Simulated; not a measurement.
# Cd2SeO (ordered alloy on wurtzite lattice): Wannier inputs, tried as typed

Which of these Wannier inputs for Cd2SeO (ordered alloy on wurtzite lattice) end well? Each is run as it stands.

Method: plane waves, PAW; the settings change from run to run, as each input shows.

1 further run of the same task is left out (it didn't finish). Runs told in other sessions of the task aren't counted.

## 1. The starting structure

Symmetry: P3m1, No. 156, trigonal system. The conventional cell has a = 3.933 Å, b = 3.933 Å, c = 6.549 Å, α = 90.00°, β = 90.00°, γ = 120.00°. Around O (site symmetry 3m) lie 4 Cd at 2.17 to 2.33 Å. Se (site symmetry 3m) has 4 Cd at 2.58 to 2.65 Å in its first shell of neighbours. Around Cd (site symmetry 3m) lie 1 O at 2.17 Å and 3 Se at 2.58 Å. Cd (site symmetry 3m) has 3 O at 2.33 Å and 1 Se at 2.65 Å in its first shell of neighbours.

Structure file:

```cif
data_structure
_symmetry_space_group_name_H-M 'P3m1'
_symmetry_Int_Tables_number 156
_cell_length_a 3.9326
_cell_length_b 3.9326
_cell_length_c 6.5493
_cell_angle_alpha 90.000
_cell_angle_beta 90.000
_cell_angle_gamma 120.000
_cell_volume 87.72
loop_
_atom_site_label
_atom_site_type_symbol
_atom_site_symmetry_multiplicity
_atom_site_Wyckoff_symbol
_atom_site_fract_x
_atom_site_fract_y
_atom_site_fract_z
_atom_site_occupancy
O1 O 1 c 0.66667 0.33333 0.00532 1
Se1 Se 1 b 0.33333 0.66667 0.48767 1
Cd1 Cd 1 c 0.66667 0.33333 0.67330 1
Cd2 Cd 1 b 0.33333 0.66667 0.08371 1
```

The cell was relaxed beforehand with r2SCAN; those runs aren't shown.

## 2. Input 1

File input.yaml:

```yaml
crystal:
  lattice:
    - [3.9326261026, 0.0, 0.0]
    - [-1.9663130513, 3.4057541084, 0.0]
    - [0.0, 0.0, 6.5492775012]
  atoms:
    - { symbol: O, position: [0.6666666667, 0.3333333333, 0.0053175435] }
    - { symbol: Se, position: [0.3333333333, 0.6666666667, 0.4876715637] }
    - { symbol: Cd, position: [0.6666666667, 0.3333333333, 0.6732963328] }
    - { symbol: Cd, position: [0.3333333333, 0.6666666667, 0.0837145601] }
kpoints:
  mp_grid: { grid: [6, 6, 4] }
  band_path:
    path:
      - [[0.0, 0.0, 0.0], [0.5, -4.529477705375e-17, -1.694788635991e-18], [0.3333333333333, 0.3333333333333, -1.694788635998e-18], [0.0, 0.0, 0.0], [-8.913128218231e-36, -2.530531829639e-35, 0.5], [0.5, -4.529477705375e-17, 0.5], [0.3333333333333, 0.3333333333333, 0.5], [-8.913128218231e-36, -2.530531829639e-35, 0.5]]
      - [[0.5, -4.529477705375e-17, 0.5], [0.5, -4.529477705375e-17, -1.694788635991e-18]]
      - [[0.3333333333333, 0.3333333333333, 0.5], [0.3333333333333, 0.3333333333333, -1.694788635998e-18]]
    npoints: 10
hamiltonian:
  xc: pbe
scf:
  occupations: { method: fermi_dirac, width: 0.02 }
  n_extra_bands: 6
output:
  forces: false
  stress: false
  eigenvalues: true
  wannier:
    kmesh: [3, 3, 3]
    projections:
      - { species: Cd, l: d, shell: 4 }
      - { species: O, l: p, shell: 2 }
      - { species: Se, l: p, shell: 4 }
    minimise: true
    write_hr: true
    conv_tol: 1.0e-08
    max_iter: 1000
```

Launch:

```
$ dft run input.yaml --threads 4 --pin off --max-ram 3686MiB --backend cpu --events-out ev --progress --plain --runs-dir out
```

What it wrote:

```text
Warning: RAYON_NUM_THREADS=4 ignored (pool sized by the plan → 4); use --threads N
scf.n_extra_bands = 6 over 31 filled bands (N_el = 62.0): the run solves 37 bands
Engine: dft, aarch64-unknown-linux-gnu
Pseudopotentials: kind: paw
Pseudopotential: O, paw, valence charge 6, recommended cutoff 420 eV (normal), O.paw
Pseudopotential: Se, paw, valence charge 16, recommended cutoff 420 eV (normal), Se.paw
Pseudopotential: Cd, paw, valence charge 20, recommended cutoff 420 eV (normal), Cd.paw
Functional definition: PBE
  parameter kappa = 0.804
  parameter beta = 0.06672455060314922
  exchange = pbe_x(kappa = kappa, mu = beta*pi^2/3)
  correlation = pbe_c(beta = beta)
Crystal: 4 atoms, lattice volume = 87.718 Å³
Basis set: ecut = 420 eV, 1761 PW (Γ)
Bands: 37, of which v1, the nominal top of the filled ones, is band 31 counted from 1 (30 counted from 0)
Symmetry: 6 space group operations
Space group: P3m1 (ITA 156), of the structure as read, at distance tolerance 4.4e-5 Å
k-points: 24 of 144 (time reversal used)
Non-local potential: O, projectors of the file, l = 0: 2, l = 1: 2, l = 2: 1
Non-local potential: Se, projectors of the file, l = 0: 2, l = 1: 2, l = 2: 3, l = 3: 1
Non-local potential: Cd, projectors of the file, l = 0: 3, l = 1: 2, l = 2: 2, l = 3: 1
PAW form: soft (Blöchl's): semilocal exchange-correlation on the pseudo side does not see the compensation charge
PAW one-centre angular grid: O, 110 points (default); XC on 64 Gauss nodes
PAW one-centre angular grid: Se, 590 points (default); XC on 64 Gauss nodes
PAW one-centre angular grid: Cd, 590 points (default); XC on 64 Gauss nodes
Initial density: superposition of atomic densities (neutral atoms: chi_scale 0, normalization atom), corrected by the library's trained network
Initial wavefunctions: pseudopotential atomic-orbital guess
Functional: x = pbe(κ = 0.804, μ = 0.2195149727645171), c = pbe(β = 0.06672455060314922)
SCF iter   1: F=—  HF=-22545.651783 eV  |F-HF|=—  |Δ(HF+E_count)|=         —  Δρ=1.99e-3  dr2=7.85e-3  ethr=1.77e-3  ⟨swp⟩=6.2  Hψ=3383  notcnv=0
preconditioner: auto → LDOS  [insulator: Δε(μ)=0.166 eV  Ē_g=12.068 eV  σ=0.020 eV  W_gap=0.71  n_scr=22 (ndim 8)  ℏωp=23.8 eV  f_vac=0.157  D(μ)=0.56/eV (n_scr^D=2)  ε∞_Penn≈4.9  β→1.0]
SCF iter   2: F=—  HF=-22545.653550 eV  |F-HF|=—  |Δ(HF+E_count)|=   1.77e-3  Δρ=2.59e-3  dr2=1.25e-2  ethr=1.27e-5  ⟨swp⟩=3.0  Hψ=1914  notcnv=0  defer=40
SCF iter   3: F=—  HF=-22545.651187 eV  |F-HF|=—  |Δ(HF+E_count)|=   2.36e-3  Δρ=6.69e-4  dr2=5.90e-4  ethr=1.27e-5  ⟨swp⟩=2.1  Hψ=1342  notcnv=0  defer=40
SCF iter   4: F=—  HF=-22545.651057 eV  |F-HF|=—  |Δ(HF+E_count)|=   1.30e-4  Δρ=1.37e-4  dr2=4.50e-5  ethr=9.51e-7  ⟨swp⟩=2.0  Hψ=1468  notcnv=0  defer=40
SCF iter   5: F=—  HF=-22545.651072 eV  |F-HF|=—  |Δ(HF+E_count)|=   1.45e-5  Δρ=6.54e-5  dr2=7.52e-6  ethr=7.26e-8  ⟨swp⟩=2.4  Hψ=1180  notcnv=0  defer=40
SCF iter   6: F=—  HF=-22545.651070 eV  |F-HF|=—  |Δ(HF+E_count)|=   1.48e-6  Δρ=3.75e-5  dr2=1.12e-6  ethr=1.21e-8  ⟨swp⟩=2.0  Hψ=1281  notcnv=0  defer=40
SCF iter   7: F=-22545.651070 eV  HF=-22545.651070 eV  |F-HF|=5.79e-9  |Δ(HF+E_count)|=   1.96e-7  Δρ=4.58e-6  dr2=1.09e-8  ethr=1.61e-10  ⟨swp⟩=5.8  Hψ=3095  notcnv=0
SCF 1 converged in 7 iterations: F = -22545.651070 eV  dr2 = 1.09e-8
NSCF: frozen V_eff on 93 k-points
NSCF: frozen V_eff on 10 k-points
the Wannier pass solved 10 of the 27 points of its mesh, and has the states at the others by symmetry: states obtained by the crystal's operations at points that were solved too leave a residual of 3.80e-13 eV (read by the count's bands and the next), within 1.11e-5 eV
NSCF: frozen V_eff on 10 k-points
the Wannier pass solved 10 of the 27 points of its mesh, and has the states at the others by symmetry: states obtained by the crystal's operations at points that were solved too leave a residual of 5.11e-13 eV (read by the count's bands and the next), within 1.11e-5 eV
SCF converged after 7 iterations
Free energy (F): -22545.651070 eV
Harris-Foulkes:  -22545.651070 eV  (|F-HF|=5.79e-9)
Internal energy: -22545.650124 eV  (E = F + TS)
E sigma→0 (E₀):  -22545.650597 eV
Entropy (-TS):   -0.000946 eV (-0.237 meV/atom)
Fermi energy:    8.879231 eV
--- Per-component energies (eV) ---
  E_band       = -1332.565023
  E_kinetic    = 1301.996350
  E_local      = -9995.276612  (includes V_loc(G=0)·N_el)
  E_nonlocal   = -479.475907
  E_hartree    = 4686.382743
  E_xc         = -530.872287
  E_vxc        = -634.737059  (∫ρ·V_xc dr)
  E_paw        = -10236.407929  (= ΣΔE_a)
  E_vpaw       = -897.837656  (= ΣTr[D̂ρ^β])
  E_aug_tail   = 0.001819  (compensation charges beyond the density's cutoff)
  E_ewald      = -7291.998301
  E_smearing   = -0.000946  (= −TS)
  E_closure    = 0.000000  (closes the sum)
  Σ components = -22545.651070   (vs F -22545.651070, Δ=0.00e0)
--- Band table (eV; the first three rows and the last of 24) ---
  k-point 0: bands = ["-93.0458", "-92.9320", "-54.1911", "-54.0932", "-54.0932", "-54.0383", "-54.0383", "-53.9506", "-38.0740", "-38.0548", "-38.0548", "-37.9982", "-37.9982", "-8.6854", "-4.1195", "0.5756", "0.5756", "0.6005", "0.7432", "0.7432", "0.9876", "0.9876", "1.1811", "1.1811", "1.2499", "3.7589", "6.9174", "6.9174", "7.5255", "7.8205", "8.8623", "8.8623", "12.1505", "15.1634", "16.1412", "16.1412", "16.8451"]
  k-point 1: bands = ["-93.0458", "-92.9320", "-54.1911", "-54.0932", "-54.0932", "-54.0383", "-54.0383", "-53.9506", "-38.0740", "-38.0548", "-38.0548", "-37.9982", "-37.9982", "-8.6835", "-4.1125", "0.5802", "0.5802", "0.6171", "0.7257", "0.7257", "1.0066", "1.0066", "1.0311", "1.1741", "1.1741", "4.2481", "6.5233", "6.9410", "6.9410", "8.8375", "8.8375", "8.9409", "11.9005", "14.2630", "16.1210", "16.1210", "16.9091"]
  k-point 2: bands = ["-93.0458", "-92.9320", "-54.1911", "-54.0931", "-54.0931", "-54.0383", "-54.0383", "-53.9506", "-38.0740", "-38.0548", "-38.0548", "-37.9982", "-37.9982", "-8.6816", "-4.1054", "0.5863", "0.5863", "0.6739", "0.7076", "0.7076", "0.8061", "1.0266", "1.0266", "1.1652", "1.1652", "4.9940", "5.6918", "6.9654", "6.9654", "8.8120", "8.8120", "9.8894", "11.2792", "13.6900", "16.1071", "16.1071", "16.8469"]
  k-point 23: bands = ["-93.0458", "-92.9319", "-54.1910", "-54.0939", "-54.0938", "-54.0390", "-54.0389", "-53.9505", "-38.0738", "-38.0549", "-38.0548", "-37.9980", "-37.9979", "-8.5651", "-3.6204", "0.6344", "0.6805", "0.7819", "0.9118", "1.0181", "1.0290", "1.0884", "1.0898", "1.4687", "1.5907", "4.3194", "4.5803", "5.4507", "6.2664", "6.5976", "7.3624", "12.1775", "12.8114", "13.2235", "13.3040", "15.7852", "16.4235"]
Wannier search: line search 1 of at most 1000: gauge-dependent spread (as the search counts it) 0.5988914 Å², largest recent change 1.8e-1 Å² and fall left 2.1e-4 Å² against conv_tol 1.0e-8 Å², 0 stops escaped
Wannier search: line search 100 of at most 1000: gauge-dependent spread (as the search counts it) 0.5975383 Å², largest recent change 1.7e-8 Å² and fall left 9.5e-10 Å² against conv_tol 1.0e-8 Å², 3 stops escaped
WARN: <dir> 148 periodic images of 144 elements of H(R) lie 4.88e-4 to 1.95e-3 Å beyond their element's nearest image, near the 9.77e-4 Å window within which an element is shared among its images; whether they share it moves the interpolated H(k) by 3.0e-2 eV (Frobenius norm, root mean square over the Brillouin zone); at the model's own mesh points H(k) does not change
```

Run time: 7.2 s. Hardware: 4 threads of Arm Neoverse V2, shared host; peak memory 0.45 GiB.

wannier.win names the bands that the functions span: 16-25, combinations of 26-32 (counted from 1; 31 are filled by count, though the bands overlap). Combinations are drawn from entangled bands, so such a model needn't follow any one band.

The head of wannier.spreads.toml:

```toml
omega_i_ang2 = 15.264279503826572
omega_d_ang2 = 0.010977108447862734
omega_od_ang2 = 0.5865605810079183
omega_total_ang2 = 15.861817193282352
least_projectability = 0.8121135311354041
b_vectors_match_mmn = true
n_iter = 117
converged = true
rejected_fitted_steps = 1
```

The functions (centres in Å, on-site energies from the highest level of the last filled band):

```csv
n,x,y,z,spread (Å²),on-site (eV),nearest atoms,distance (Å)
1,1.949,1.145,4.396,0.600,-7.558,Cd3,0.02
2,1.987,1.148,4.411,0.616,-7.542,Cd3,0.02
3,1.966,1.111,4.411,0.616,-7.542,Cd3,0.02
4,1.972,1.149,4.393,0.664,-7.543,Cd3,0.02
5,1.957,1.123,4.393,0.664,-7.543,Cd3,0.02
6,0.001,2.271,0.552,0.680,-7.663,Cd4,0.00
7,-0.001,2.271,0.559,0.562,-7.804,Cd4,0.01
8,0.000,2.270,0.559,0.562,-7.805,Cd4,0.01
9,0.005,2.254,0.547,0.553,-7.582,Cd4,0.02
10,-0.005,2.286,0.546,0.552,-7.583,Cd4,0.02
11,1.967,1.136,-0.076,1.203,-3.413,O1,0.11
12,1.944,1.191,0.043,1.124,-3.491,O1,0.06
13,1.986,1.076,0.043,1.124,-3.490,O1,0.06
14,0.010,2.265,3.063,2.471,-3.286,Se2,0.13
15,-0.063,2.185,3.347,1.935,-2.577,Se2,0.19
16,0.044,2.367,3.347,1.935,-2.577,Se2,0.19
```

Along the path each interpolated band stays within 0.01, 0.01, 0.01, 0.01, 0.01, 0.02, 0.01, 0.01, 0.00, 0.01, 0.27, 0.23 and so on, 0.39 at most for the rest, eV of the nearest computed level, from the lowest band up.

## 3. Input 2

Changes to input.yaml since step 2:

```diff
@@ -28,10 +28,7 @@
   wannier:
-    kmesh: [3, 3, 3]
-    projections:
-      - { species: Cd, l: d, shell: 4 }
-      - { species: O, l: p, shell: 2 }
-      - { species: Se, l: p, shell: 4 }
+    kmesh: [6, 6, 4]
+    projections: [{ species: O, l: p, shell: 2 }, { species: Se, l: p, shell: 4 }]
     minimise: true
     write_hr: true
-    conv_tol: 1.0e-08
+    conv_tol: 0.001
     max_iter: 1000
```

Launch:

```
$ dft run input.yaml --threads 4 --pin off --max-ram 3686MiB --backend cpu --events-out ev --progress --plain --runs-dir out
```

What it wrote:

```text
Warning: RAYON_NUM_THREADS=4 ignored (pool sized by the plan → 4); use --threads N
scf.n_extra_bands = 6 over 31 filled bands (N_el = 62.0): the run solves 37 bands
Engine: dft, aarch64-unknown-linux-gnu
Pseudopotentials: kind: paw
Pseudopotential: O, paw, valence charge 6, recommended cutoff 420 eV (normal), O.paw
Pseudopotential: Se, paw, valence charge 16, recommended cutoff 420 eV (normal), Se.paw
Pseudopotential: Cd, paw, valence charge 20, recommended cutoff 420 eV (normal), Cd.paw
Functional definition: PBE
  parameter kappa = 0.804
  parameter beta = 0.06672455060314922
  exchange = pbe_x(kappa = kappa, mu = beta*pi^2/3)
  correlation = pbe_c(beta = beta)
Crystal: 4 atoms, lattice volume = 87.718 Å³
Basis set: ecut = 420 eV, 1761 PW (Γ)
Bands: 37, of which v1, the nominal top of the filled ones, is band 31 counted from 1 (30 counted from 0)
Symmetry: 6 space group operations
Space group: P3m1 (ITA 156), of the structure as read, at distance tolerance 4.4e-5 Å
k-points: 24 of 144 (time reversal used)
Non-local potential: O, projectors of the file, l = 0: 2, l = 1: 2, l = 2: 1
Non-local potential: Se, projectors of the file, l = 0: 2, l = 1: 2, l = 2: 3, l = 3: 1
Non-local potential: Cd, projectors of the file, l = 0: 3, l = 1: 2, l = 2: 2, l = 3: 1
PAW form: soft (Blöchl's): semilocal exchange-correlation on the pseudo side does not see the compensation charge
PAW one-centre angular grid: O, 110 points (default); XC on 64 Gauss nodes
PAW one-centre angular grid: Se, 590 points (default); XC on 64 Gauss nodes
PAW one-centre angular grid: Cd, 590 points (default); XC on 64 Gauss nodes
Initial density: superposition of atomic densities (neutral atoms: chi_scale 0, normalization atom), corrected by the library's trained network
Initial wavefunctions: pseudopotential atomic-orbital guess
Functional: x = pbe(κ = 0.804, μ = 0.2195149727645171), c = pbe(β = 0.06672455060314922)
SCF iter   1: F=—  HF=-22545.651783 eV  |F-HF|=—  |Δ(HF+E_count)|=         —  Δρ=1.99e-3  dr2=7.85e-3  ethr=1.77e-3  ⟨swp⟩=6.2  Hψ=3383  notcnv=0
preconditioner: auto → LDOS  [insulator: Δε(μ)=0.166 eV  Ē_g=12.068 eV  σ=0.020 eV  W_gap=0.71  n_scr=22 (ndim 8)  ℏωp=23.8 eV  f_vac=0.157  D(μ)=0.56/eV (n_scr^D=2)  ε∞_Penn≈4.9  β→1.0]
SCF iter   2: F=—  HF=-22545.653550 eV  |F-HF|=—  |Δ(HF+E_count)|=   1.77e-3  Δρ=2.59e-3  dr2=1.25e-2  ethr=1.27e-5  ⟨swp⟩=3.0  Hψ=1914  notcnv=0  defer=40
SCF iter   3: F=—  HF=-22545.651187 eV  |F-HF|=—  |Δ(HF+E_count)|=   2.36e-3  Δρ=6.69e-4  dr2=5.90e-4  ethr=1.27e-5  ⟨swp⟩=2.1  Hψ=1342  notcnv=0  defer=40
SCF iter   4: F=—  HF=-22545.651057 eV  |F-HF|=—  |Δ(HF+E_count)|=   1.30e-4  Δρ=1.37e-4  dr2=4.50e-5  ethr=9.51e-7  ⟨swp⟩=2.0  Hψ=1468  notcnv=0  defer=40
SCF iter   5: F=—  HF=-22545.651072 eV  |F-HF|=—  |Δ(HF+E_count)|=   1.45e-5  Δρ=6.54e-5  dr2=7.52e-6  ethr=7.26e-8  ⟨swp⟩=2.4  Hψ=1180  notcnv=0  defer=40
SCF iter   6: F=—  HF=-22545.651070 eV  |F-HF|=—  |Δ(HF+E_count)|=   1.48e-6  Δρ=3.75e-5  dr2=1.12e-6  ethr=1.21e-8  ⟨swp⟩=2.0  Hψ=1281  notcnv=0  defer=40
SCF iter   7: F=-22545.651070 eV  HF=-22545.651070 eV  |F-HF|=5.79e-9  |Δ(HF+E_count)|=   1.96e-7  Δρ=4.58e-6  dr2=1.09e-8  ethr=1.61e-10  ⟨swp⟩=5.8  Hψ=3095  notcnv=0
SCF 1 converged in 7 iterations: F = -22545.651070 eV  dr2 = 1.09e-8
NSCF: frozen V_eff on 93 k-points
NSCF: frozen V_eff on 26 k-points
the Wannier pass solved 26 of the 144 points of its mesh, and has the states at the others by symmetry: states obtained by the crystal's operations at points that were solved too leave a residual of 2.90e-13 eV (read by the count's bands and the next), within 5.56e-6 eV
NSCF: frozen V_eff on 26 k-points
the Wannier pass solved 26 of the 144 points of its mesh, and has the states at the others by symmetry: states obtained by the crystal's operations at points that were solved too leave a residual of 3.56e-13 eV (read by the count's bands and the next), within 5.56e-6 eV
SCF converged after 7 iterations
Free energy (F): -22545.651070 eV
Harris-Foulkes:  -22545.651070 eV  (|F-HF|=5.79e-9)
Internal energy: -22545.650124 eV  (E = F + TS)
E sigma→0 (E₀):  -22545.650597 eV
Entropy (-TS):   -0.000946 eV (-0.237 meV/atom)
Fermi energy:    8.879231 eV
--- Per-component energies (eV) ---
  E_band       = -1332.565023
  E_kinetic    = 1301.996350
  E_local      = -9995.276612  (includes V_loc(G=0)·N_el)
  E_nonlocal   = -479.475907
  E_hartree    = 4686.382743
  E_xc         = -530.872287
  E_vxc        = -634.737059  (∫ρ·V_xc dr)
  E_paw        = -10236.407929  (= ΣΔE_a)
  E_vpaw       = -897.837656  (= ΣTr[D̂ρ^β])
  E_aug_tail   = 0.001819  (compensation charges beyond the density's cutoff)
  E_ewald      = -7291.998301
  E_smearing   = -0.000946  (= −TS)
  E_closure    = 0.000000  (closes the sum)
  Σ components = -22545.651070   (vs F -22545.651070, Δ=0.00e0)
--- Band table (eV; the first three rows and the last of 24) ---
  k-point 0: bands = ["-93.0458", "-92.9320", "-54.1911", "-54.0932", "-54.0932", "-54.0383", "-54.0383", "-53.9506", "-38.0740", "-38.0548", "-38.0548", "-37.9982", "-37.9982", "-8.6854", "-4.1195", "0.5756", "0.5756", "0.6005", "0.7432", "0.7432", "0.9876", "0.9876", "1.1811", "1.1811", "1.2499", "3.7589", "6.9174", "6.9174", "7.5255", "7.8205", "8.8623", "8.8623", "12.1505", "15.1634", "16.1412", "16.1412", "16.8451"]
  k-point 1: bands = ["-93.0458", "-92.9320", "-54.1911", "-54.0932", "-54.0932", "-54.0383", "-54.0383", "-53.9506", "-38.0740", "-38.0548", "-38.0548", "-37.9982", "-37.9982", "-8.6835", "-4.1125", "0.5802", "0.5802", "0.6171", "0.7257", "0.7257", "1.0066", "1.0066", "1.0311", "1.1741", "1.1741", "4.2481", "6.5233", "6.9410", "6.9410", "8.8375", "8.8375", "8.9409", "11.9005", "14.2630", "16.1210", "16.1210", "16.9091"]
  k-point 2: bands = ["-93.0458", "-92.9320", "-54.1911", "-54.0931", "-54.0931", "-54.0383", "-54.0383", "-53.9506", "-38.0740", "-38.0548", "-38.0548", "-37.9982", "-37.9982", "-8.6816", "-4.1054", "0.5863", "0.5863", "0.6739", "0.7076", "0.7076", "0.8061", "1.0266", "1.0266", "1.1652", "1.1652", "4.9940", "5.6918", "6.9654", "6.9654", "8.8120", "8.8120", "9.8894", "11.2792", "13.6900", "16.1071", "16.1071", "16.8469"]
  k-point 23: bands = ["-93.0458", "-92.9319", "-54.1910", "-54.0939", "-54.0938", "-54.0390", "-54.0389", "-53.9505", "-38.0738", "-38.0549", "-38.0548", "-37.9980", "-37.9979", "-8.5651", "-3.6204", "0.6344", "0.6805", "0.7819", "0.9118", "1.0181", "1.0290", "1.0884", "1.0898", "1.4687", "1.5907", "4.3194", "4.5803", "5.4507", "6.2664", "6.5976", "7.3624", "12.1775", "12.8114", "13.2235", "13.3040", "15.7852", "16.4235"]
Wannier search: line search 1 of at most 1000: gauge-dependent spread (as the search counts it) 0.3015936 Å², largest recent change 5.6e-2 Å² and fall left 4.8e-5 Å² against conv_tol 1.0e-3 Å², 0 stops escaped
WARN: <dir> 76 periodic images of 72 elements of H(R) lie 4.88e-4 to 1.95e-3 Å beyond their element's nearest image, near the 9.77e-4 Å window within which an element is shared among its images; whether they share it moves the interpolated H(k) by 1.8e-3 eV (Frobenius norm, root mean square over the Brillouin zone); at the model's own mesh points H(k) does not change
```

Wall time 9 s (4 threads of Arm Neoverse V2, shared host); peak memory 0.49 GiB.

wannier.win names the bands that the functions span: combinations of 26-32 (counted from 1; 31 are filled by count, though the bands overlap). Combinations are drawn from entangled bands, so such a model needn't follow any one band.

The head of wannier.spreads.toml:

```toml
omega_i_ang2 = 14.025354549076411
omega_d_ang2 = 0.011613055955120917
omega_od_ang2 = 0.2882508223070034
omega_total_ang2 = 14.325218427338536
least_projectability = 0.7458006828845629
b_vectors_match_mmn = true
n_iter = 7
converged = true
rejected_fitted_steps = 0
```

The functions (centres in Å, on-site energies from the highest level of the last filled band):

```csv
n,x,y,z,spread (Å²),on-site (eV),nearest atoms,distance (Å)
1,1.966,1.139,-0.197,1.797,-2.894,O1,0.23
2,1.966,1.247,0.041,1.790,-3.027,O1,0.11
3,1.966,1.018,0.041,1.789,-3.027,O1,0.12
4,0.000,2.235,3.051,3.230,-2.790,Se2,0.15
5,0.000,2.134,3.405,2.860,-2.182,Se2,0.25
6,0.000,2.447,3.398,2.860,-2.190,Se2,0.27
```

Along the path each interpolated band stays within 0.03, 0.11, 0.04, 0.22, 0.40, 0.01 eV of the nearest computed level, from the lowest band up.

(Continued in part 2 of 2.)
